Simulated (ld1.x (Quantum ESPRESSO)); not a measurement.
# A TM potential for bismuth, from input to tests, part 2 of 2

Task: generate the file, and judge it by its errors in other configurations, its logarithmic derivatives, its ghosts and its cutoff.

ld1.x (Quantum ESPRESSO) 7.5; LDA (PW92), scalar-relativistic. Step numbers count through all parts.

## 3. Testing the new file in other configurations

The input, Bi.test.in:

```
 &input
   title='Bi', zed=83., rel=1, dft='PW', iswitch=2,
   config='[Xe] 4f14 5d10 6s2 6p3'
 /
 &test
   file_pseudo='Bi.UPF', nconf=10,
   configts(1)='5d10 6s2 6p3',
   configts(2)='5d10 6s2 6p2',
   configts(3)='5d10 6s2 6p1',
   configts(4)='5d10 6s2 6p0',
   configts(5)='5d10 6s0 6p5',
   configts(6)='5d10 6s1 6p4',
   configts(7)='5d9 6s2 6p4',
   configts(8)='5d10 6s2 6p3.3',
   configts(9)='5d10 6s2 6p3', lsdts(9)=1,
   configts(10)='5d10 6s2 6p2', lsdts(10)=1
 /
```

The run is started by

```console
ld1.x < Bi.test.in > Bi.test.out
```

Bi.test.out, the pseudopotential blocks, each with the warnings that came before it:

```text
     ---------------------- Testing the pseudopotential ----------------------

     Bi
     scalar relativistic calculation

     atomic number is 83.00   valence charge is 15.00
     dft =PW   lsd =0 sic =0 latt =0  beta=0.20 tr2=1.0E-14
     mesh =1283 r(mesh) = 100.09897 xmin = -7.00 dx = 0.01250

     n l     nl             e AE (Ry)        e PS (Ry)    De AE-PS (Ry)
     3 2     5D   1(10.00)       -1.99832       -1.99830       -0.00001
     1 0     6S   1( 2.00)       -1.08471       -1.08472        0.00001
     2 1     6P   1( 3.00)       -0.35049       -0.35049       -0.00000

     eps = 9.6E-15  iter = 11

     Etot =  -43038.617659 Ry,  -21519.308829 Ha, -585570.224303 eV
     Etotps =  -141.161784 Ry,     -70.580892 Ha,   -1920.603919 eV

     Ekin =      79.390778 Ry,      39.695389 Ha,    1080.166568 eV
     Encl =    -331.341349 Ry,    -165.670674 Ha,   -4508.128710 eV
     Ehrt =     122.853808 Ry,      61.426904 Ha,    1671.511214 eV
     Ecxc =     -15.746817 Ry,      -7.873409 Ha,    -214.246363 eV
     Epseu=       3.681795 Ry,       1.840897 Ha,      50.093372 eV

     ---------------------- End of pseudopotential test ----------------------

     ---------------------- Testing the pseudopotential ----------------------

     Bi
     scalar relativistic calculation

     atomic number is 83.00   valence charge is 15.00
     dft =PW   lsd =0 sic =0 latt =0  beta=0.20 tr2=1.0E-14
     mesh =1283 r(mesh) = 100.09897 xmin = -7.00 dx = 0.01250

     n l     nl             e AE (Ry)        e PS (Ry)    De AE-PS (Ry)
     3 2     5D   1(10.00)       -2.59758       -2.59708       -0.00051
     1 0     6S   1( 2.00)       -1.65013       -1.65065        0.00052
     2 1     6P   1( 2.00)       -0.86086       -0.86117        0.00031

     eps = 1.3E-15  iter = 11

     Etot =  -43038.018809 Ry,  -21519.009405 Ha, -585562.076538 eV
     Etotps =  -140.562485 Ry,     -70.281242 Ha,   -1912.450034 eV
     dEtot_ae =       0.598850 Ry
     dEtot_ps =       0.599300 Ry,   Delta E=      -0.000450 Ry

     Ekin =      79.277973 Ry,      39.638986 Ha,    1078.631770 eV
     Encl =    -322.373585 Ry,    -161.186793 Ha,   -4386.116073 eV
     Ehrt =     114.322811 Ry,      57.161405 Ha,    1555.441082 eV
     Ecxc =     -15.281307 Ry,      -7.640653 Ha,    -207.912770 eV
     Epseu=       3.491623 Ry,       1.745812 Ha,      47.505957 eV

     ---------------------- End of pseudopotential test ----------------------

     ---------------------- Testing the pseudopotential ----------------------

     Bi
     scalar relativistic calculation

     atomic number is 83.00   valence charge is 15.00
     dft =PW   lsd =0 sic =0 latt =0  beta=0.20 tr2=1.0E-14
     mesh =1283 r(mesh) = 100.09897 xmin = -7.00 dx = 0.01250

     n l     nl             e AE (Ry)        e PS (Ry)    De AE-PS (Ry)
     3 2     5D   1(10.00)       -3.28695       -3.28274       -0.00421
     1 0     6S   1( 2.00)       -2.28721       -2.28747        0.00026
     2 1     6P   1( 1.00)       -1.43640       -1.43636       -0.00003

     eps = 5.8E-15  iter = 10

     Etot =  -43036.875206 Ry,  -21518.437603 Ha, -585546.517025 eV
     Etotps =  -139.418105 Ry,     -69.709052 Ha,   -1896.879952 eV
     dEtot_ae =       1.742453 Ry
     dEtot_ps =       1.743679 Ry,   Delta E=      -0.001227 Ry

     Ekin =      79.089029 Ry,      39.544515 Ha,    1076.061064 eV
     Encl =    -312.116609 Ry,    -156.058305 Ha,   -4246.562801 eV
     Ehrt =     105.171508 Ry,      52.585754 Ha,    1430.931264 eV
     Ecxc =     -14.746746 Ry,      -7.373373 Ha,    -200.639701 eV
     Epseu=       3.184713 Ry,       1.592356 Ha,      43.330222 eV

     ---------------------- End of pseudopotential test ----------------------

     Warning: n=2, l=1 expected 0 nodes, found 1
     ---------------------- Testing the pseudopotential ----------------------

     Bi
     scalar relativistic calculation

     atomic number is 83.00   valence charge is 15.00
     dft =PW   lsd =0 sic =0 latt =0  beta=0.20 tr2=1.0E-14
     mesh =1283 r(mesh) = 100.09897 xmin = -7.00 dx = 0.01250

     n l     nl             e AE (Ry)        e PS (Ry)    De AE-PS (Ry)
     3 2     5D   1(10.00)       -4.04530       -4.03251       -0.01279  !
     1 0     6S   1( 2.00)       -2.97491       -2.97312       -0.00179
     2 1     6P   1( 0.00)       -2.05624       -2.17363        0.11739  !

     eps = 7.3E-15  iter =  9

     Etot =  -43035.132585 Ry,  -21517.566292 Ha, -585522.807458 eV
     Etotps =  -137.675513 Ry,     -68.837756 Ha,   -1873.170776 eV
     dEtot_ae =       3.485074 Ry
     dEtot_ps =       3.486272 Ry,   Delta E=      -0.001198 Ry

     Ekin =      78.818052 Ry,      39.409026 Ha,    1072.374227 eV
     Encl =    -300.910932 Ry,    -150.455466 Ha,   -4094.101795 eV
     Ehrt =      95.823366 Ry,      47.911683 Ha,    1303.743311 eV
     Ecxc =     -14.179442 Ry,      -7.089721 Ha,    -192.921140 eV
     Epseu=       2.773443 Ry,       1.386722 Ha,      37.734620 eV

     ---------------------- End of pseudopotential test ----------------------

     ---------------------- Testing the pseudopotential ----------------------

     Bi
     scalar relativistic calculation

     atomic number is 83.00   valence charge is 15.00
     dft =PW   lsd =0 sic =0 latt =0  beta=0.20 tr2=1.0E-14
     mesh =1283 r(mesh) = 100.09897 xmin = -7.00 dx = 0.01250

     n l     nl             e AE (Ry)        e PS (Ry)    De AE-PS (Ry)
     3 2     5D   1(10.00)       -2.22863       -2.24044        0.01181  !
     1 0     6S   1( 0.00)       -1.23152       -1.23467        0.00315
     2 1     6P   1( 5.00)       -0.44326       -0.44404        0.00079

     eps = 3.0E-16  iter = 15

     Etot =  -43037.094026 Ry,  -21518.547013 Ha, -585549.494217 eV
     Etotps =  -139.635905 Ry,     -69.817952 Ha,   -1899.843272 eV
     dEtot_ae =       1.523633 Ry
     dEtot_ps =       1.525879 Ry,   Delta E=      -0.002246 Ry

     Ekin =      80.827025 Ry,      40.413513 Ha,    1099.707705 eV
     Encl =    -327.319135 Ry,    -163.659568 Ha,   -4453.403709 eV
     Ehrt =     119.805457 Ry,      59.902729 Ha,    1630.036288 eV
     Ecxc =     -15.425566 Ry,      -7.712783 Ha,    -209.875522 eV
     Epseu=       2.476314 Ry,       1.238157 Ha,      33.691966 eV

     ---------------------- End of pseudopotential test ----------------------

     ---------------------- Testing the pseudopotential ----------------------

     Bi
     scalar relativistic calculation

     atomic number is 83.00   valence charge is 15.00
     dft =PW   lsd =0 sic =0 latt =0  beta=0.20 tr2=1.0E-14
     mesh =1283 r(mesh) = 100.09897 xmin = -7.00 dx = 0.01250

     n l     nl             e AE (Ry)        e PS (Ry)    De AE-PS (Ry)
     3 2     5D   1(10.00)       -2.11675       -2.12169        0.00493
     1 0     6S   1( 1.00)       -1.16093       -1.16216        0.00123
     2 1     6P   1( 4.00)       -0.39865       -0.39896        0.00032

     eps = 5.8E-15  iter = 12

     Etot =  -43037.869335 Ry,  -21518.934667 Ha, -585560.042837 eV
     Etotps =  -140.412924 Ry,     -70.206462 Ha,   -1910.415151 eV
     dEtot_ae =       0.748324 Ry
     dEtot_ps =       0.748861 Ry,   Delta E=      -0.000537 Ry

     Ekin =      80.087966 Ry,      40.043983 Ha,    1089.652292 eV
     Encl =    -329.310369 Ry,    -164.655185 Ha,   -4480.495824 eV
     Ehrt =     121.281529 Ry,      60.640765 Ha,    1650.119267 eV
     Ecxc =     -15.580927 Ry,      -7.790464 Ha,    -211.989314 eV
     Epseu=       3.108877 Ry,       1.554439 Ha,      42.298428 eV

     ---------------------- End of pseudopotential test ----------------------

     BEWARE! Errors in PS-KS equations
     Warning: n=1, l=0 expected 0 nodes, found 2
     Warning: n=3, l=2 expected 0 nodes, found 1
     ---------------------- Testing the pseudopotential ----------------------

     Bi
     scalar relativistic calculation

     atomic number is 83.00   valence charge is 15.00
     dft =PW   lsd =0 sic =0 latt =0  beta=0.20 tr2=1.0E-14
     mesh =1283 r(mesh) = 100.09897 xmin = -7.00 dx = 0.01250

     n l     nl             e AE (Ry)        e PS (Ry)    De AE-PS (Ry)
     3 2     5D   1( 9.00)       -2.32404       -0.00000       -2.32404  !
     1 0     6S   1( 2.00)       -1.22694       -0.00001       -1.22693  !
     2 1     6P   1( 4.00)       -0.42304       -0.00127       -0.42177  !

     eps = 4.0E-15  iter = 79

     Etot =  -43036.843759 Ry,  -21518.421879 Ha, -585546.089163 eV
     Etotps =   -22.467726 Ry,     -11.233863 Ha,    -305.688980 eV
     dEtot_ae =       1.773900 Ry
     dEtot_ps =     118.694059 Ry,   Delta E=    -116.920159 Ry

     Ekin =      76.954190 Ry,      38.477095 Ha,    1047.015091 eV
     Encl =    -118.296390 Ry,     -59.148195 Ha,   -1609.504376 eV
     Ehrt =      24.034851 Ry,      12.017425 Ha,     327.010803 eV
     Ecxc =      -5.160376 Ry,      -2.580188 Ha,     -70.210499 eV

     ---------------------- End of pseudopotential test ----------------------

     ---------------------- Testing the pseudopotential ----------------------

     Bi
     scalar relativistic calculation

     atomic number is 83.00   valence charge is 15.00
     dft =PW   lsd =0 sic =0 latt =0  beta=0.20 tr2=1.0E-14
     mesh =1283 r(mesh) = 100.09897 xmin = -7.00 dx = 0.01250

     n l     nl             e AE (Ry)        e PS (Ry)    De AE-PS (Ry)
     3 2     5D   1(10.00)       -1.84185       -1.84165       -0.00020
     1 0     6S   1( 2.00)       -0.93454       -0.93438       -0.00015
     2 1     6P   1( 3.30)       -0.21480       -0.21472       -0.00009

     eps = 3.0E-15  iter =  9

     Etot =  -43038.702175 Ry,  -21519.351087 Ha, -585571.374200 eV
     Etotps =  -141.246322 Ry,     -70.623161 Ha,   -1921.754113 eV
     dEtot_ae =      -0.084516 Ry
     dEtot_ps =      -0.084538 Ry,   Delta E=       0.000022 Ry

     Ekin =      79.409848 Ry,      39.704924 Ha,    1080.426025 eV
     Encl =    -333.689583 Ry,    -166.844792 Ha,   -4540.078070 eV
     Ehrt =     125.184342 Ry,      62.592171 Ha,    1703.219746 eV
     Ecxc =     -15.865433 Ry,      -7.932716 Ha,    -215.860207 eV
     Epseu=       3.714503 Ry,       1.857252 Ha,      50.538393 eV

     ---------------------- End of pseudopotential test ----------------------

     ---------------------- Testing the pseudopotential ----------------------

     Bi
     scalar relativistic calculation

     atomic number is 83.00   valence charge is 15.00
     dft =PW   lsd =1 sic =0 latt =0  beta=0.20 tr2=1.0E-14
     mesh =1283 r(mesh) = 100.09897 xmin = -7.00 dx = 0.01250

     n l     nl             e AE (Ry)        e PS (Ry)    De AE-PS (Ry)
     3 2     5D   1( 5.00)       -1.99469       -1.99433       -0.00036
     1 0     6S   1( 1.00)       -1.11538       -1.11604        0.00066
     2 1     6P   1( 3.00)       -0.38699       -0.38701        0.00002
     3 2     5D   2( 5.00)       -1.97094       -1.96667       -0.00427
     1 0     6S   2( 1.00)       -1.01872       -1.01545       -0.00327
     2 1     6P   2( 0.00)       -0.27831       -0.27681       -0.00150

     eps = 2.9E-16  iter = 11

     Etot =  -43038.697543 Ry,  -21519.348771 Ha, -585571.311178 eV
     Etotps =  -141.242865 Ry,     -70.621432 Ha,   -1921.707072 eV
     dEtot_ae =      -0.079884 Ry
     dEtot_ps =      -0.081080 Ry,   Delta E=       0.001196 Ry

     Ekin =      79.419869 Ry,      39.709934 Ha,    1080.562361 eV
     Encl =    -331.631037 Ry,    -165.815519 Ha,   -4512.070121 eV
     Ehrt =     123.084207 Ry,      61.542104 Ha,    1674.645949 eV
     Ecxc =     -15.852202 Ry,      -7.926101 Ha,    -215.680191 eV
     Epseu=       3.736298 Ry,       1.868149 Ha,      50.834929 eV

     ---------------------- End of pseudopotential test ----------------------

     ---------------------- Testing the pseudopotential ----------------------

     Bi
     scalar relativistic calculation

     atomic number is 83.00   valence charge is 15.00
     dft =PW   lsd =1 sic =0 latt =0  beta=0.20 tr2=1.0E-14
     mesh =1283 r(mesh) = 100.09897 xmin = -7.00 dx = 0.01250

     n l     nl             e AE (Ry)        e PS (Ry)    De AE-PS (Ry)
     3 2     5D   1( 5.00)       -2.60125       -2.60086       -0.00039
     1 0     6S   1( 1.00)       -1.68035       -1.68179        0.00145
     2 1     6P   1( 2.00)       -0.89574       -0.89646        0.00073
     3 2     5D   2( 5.00)       -2.58214       -2.57893       -0.00321
     1 0     6S   2( 1.00)       -1.60410       -1.60210       -0.00200
     2 1     6P   2( 0.00)       -0.80759       -0.80643       -0.00117

     eps = 6.7E-15  iter = 14

     Etot =  -43038.062164 Ry,  -21519.031082 Ha, -585562.666413 eV
     Etotps =  -140.606798 Ry,     -70.303399 Ha,   -1913.052941 eV
     dEtot_ae =       0.555495 Ry
     dEtot_ps =       0.554987 Ry,   Delta E=       0.000508 Ry

     Ekin =      79.295230 Ry,      39.647615 Ha,    1078.866562 eV
     Encl =    -322.493536 Ry,    -161.246768 Ha,   -4387.748082 eV
     Ehrt =     114.408257 Ry,      57.204129 Ha,    1556.603638 eV
     Ecxc =     -15.335991 Ry,      -7.667995 Ha,    -208.656785 eV
     Epseu=       3.519242 Ry,       1.759621 Ha,      47.881725 eV

     ---------------------- End of pseudopotential test ----------------------
```

1 test gave no usable energy difference (5d9 6s2 6p4).

The tests as a table, with energies relative to 5d10 6s2 6p3. Spin-polarised rows fill open shells by Hund's rule and count from the unpolarised reference. A star marks tests that logged a warning.

| valence configuration | charge | ΔE all-electron (eV) | error AE − PS (meV) |
| --- | --- | --- | --- |
| 5d10 6s2 6p2 | +1 | 8.148 | -6.1 |
| 5d10 6s2 6p1 | +2 | 23.707 | -17 |
| 5d10 6s2 6p0 * | +3 | 47.417 | -16 |
| 5d10 6s0 6p5 | 0 | 20.730 | -31 |
| 5d10 6s1 6p4 | 0 | 10.181 | -7.3 |
| 5d10 6s2 6p3.3 | -0.3 | -1.150 | +0.3 |
| 5d10 6s2 6p3 (spin-polarised) | 0 | -1.087 | +16 |
| 5d10 6s2 6p2 (spin-polarised) | +1 | 7.558 | +6.9 |

## 4. Scattering by logarithmic derivatives

Taken from the files of the generation run. The phase is arctan(r·u′/u) with u = r·R, unwrapped, with energies in Ry. A pole is an energy at which the radial function vanishes at the test radius. The pseudo phase is shifted by a multiple of π to meet the all-electron one at the reference energy. Levels narrower than the energy grid can be missing from the poles. The last column is the largest difference on the grid between −1 and +1 Ry.

| channel | radius (bohr) | reference (Ry) | poles AE | poles PS | window around the reference with phases within 0.05 rad (Ry) | largest difference near zero (rad) |
| --- | --- | --- | --- | --- | --- | --- |
| s | 2.40 | -1.08 | 0.69 | 0.66 | below 3.2 | 0.004 |
| p | 2.40 | -0.35 | 2.76 | -1.54, 2.81 | above -1.3 | 0.011 |
| d | 2.40 | -2.00 | -1.80 | -1.80 | the whole range | 0.002 |

Phases (rad) along the scan:

```
E (Ry)    p AE    p PS    d AE    d PS
 -4.00   1.330   4.464   1.339   1.339
 -3.52   1.308   4.441   1.313   1.313
 -3.04   1.279   4.409   1.268   1.268
 -2.56   1.240   4.365   1.145   1.145
 -2.08   1.183   4.295  -0.865  -0.865
 -1.60   1.091   3.871  -1.667  -1.667
 -1.12   0.922   0.946  -1.767  -1.767
 -0.64   0.545   0.549  -1.828  -1.828
 -0.16  -0.264  -0.262  -1.890  -1.890
  0.32  -0.951  -0.942  -1.970  -1.971
  0.80  -1.246  -1.237  -2.094  -2.096
  1.28  -1.387  -1.380  -2.323  -2.329
  1.76  -1.470  -1.463  -2.816  -2.833
  2.24  -1.526  -1.520  -3.603  -3.625
  2.72  -1.568  -1.563  -4.121  -4.134
  3.20  -1.603  -1.599  -4.360  -4.368
  3.68  -1.634  -1.632  -4.486  -4.492
  4.16  -1.664  -1.665  -4.564  -4.568
  4.64  -1.697  -1.701  -4.616  -4.621
```

## 5. Cutoff and ghost test in a Bessel basis

This step uses the generator's waves and projectors in a separate script. Basis: spherical Bessel functions vanishing at 20 bohr, q² up to the cutoff; potential fixed at the reference.

All-electron valence levels (Ry): 6s -1.0847, 6p -0.3505, 5d -1.9983. The lowest levels of each channel (Ry) by cutoff; the last column sums, over occupied levels, occupation times the distance from the level at 400 Ry. A positive value at high cutoff is not a bound level.

```
cutoff (Ry)     s #1     s #2     p #1     p #2     d #1    f #1  Σ f·Δε (mRy)
          8  -1.1175  -0.8055  -0.3448   0.0253  -0.3068  0.1093       16998.2
         18  -5.2304  -1.0751  -0.3511   0.0250  -1.3216  0.1093        6788.5
         35  -6.4354  -1.0843  -1.4868  -0.3504  -1.9346  0.1093         638.1
         55  -6.4540  -1.0846  -1.5474  -0.3505  -1.9955  0.1093          28.6
         90  -6.4643  -1.0847  -1.5525  -0.3505  -1.9977  0.1093           6.4
        110  -6.4644  -1.0847  -1.5535  -0.3505  -1.9982  0.1093           0.9
        140  -6.4645  -1.0847  -1.5535  -0.3505  -1.9983  0.1093           0.5
        400  -6.4646  -1.0847  -1.5536  -0.3505  -1.9983  0.1093           0.0
```

The sum stays within 10 mRy from 90 Ry and within 1 mRy from 110 Ry. The sum leaves out empty levels, which can need more. Ghost test: ghost states, bound below the all-electron valence or empty levels of the same l: s at -88.0 eV, p at -21.1 eV.

## 6. What came out

What follows sums up all 2 parts.

| quantity | value |
| --- | --- |
| cutoffs for 10 and 1 mRy, occupied levels | 90 Ry and 110 Ry |
| bound ghosts | s at -87.96 eV, p at -21.14 eV |
| largest test error (AE − PS), unpolarised tests | -31 meV, for 5d10 6s0 6p5 (1 test unsolved) |
| largest phase difference near zero energy, channels read | 0.011 rad |

In words: A bound ghost (s, p) makes it unfit for use: electrons can fall into a state that the atom doesn't have. The worst unpolarised test, 5d10 6s0 6p5, is off by 31 meV on 20.7 eV; by total energies transferability rates as fair where solved. Of the tests 1 gave no usable energy difference, which is a warning in itself. It counts as hard, with 90 Ry needed at the looser tolerance. The slowest occupied level is 5d: taken alone it needs 90 Ry to come within 1 mRy, against 35 Ry for 6s. Near zero energy the phases of the channels with partial waves agree within 0.011 rad. The pseudo curves have a pole with no partner nearby in the atom's: p at -1.54 Ry.

The run behind this needed 2.7 s of wall time on one thread of Arm Neoverse V1. The machine was shared with other jobs, which can slow a run.
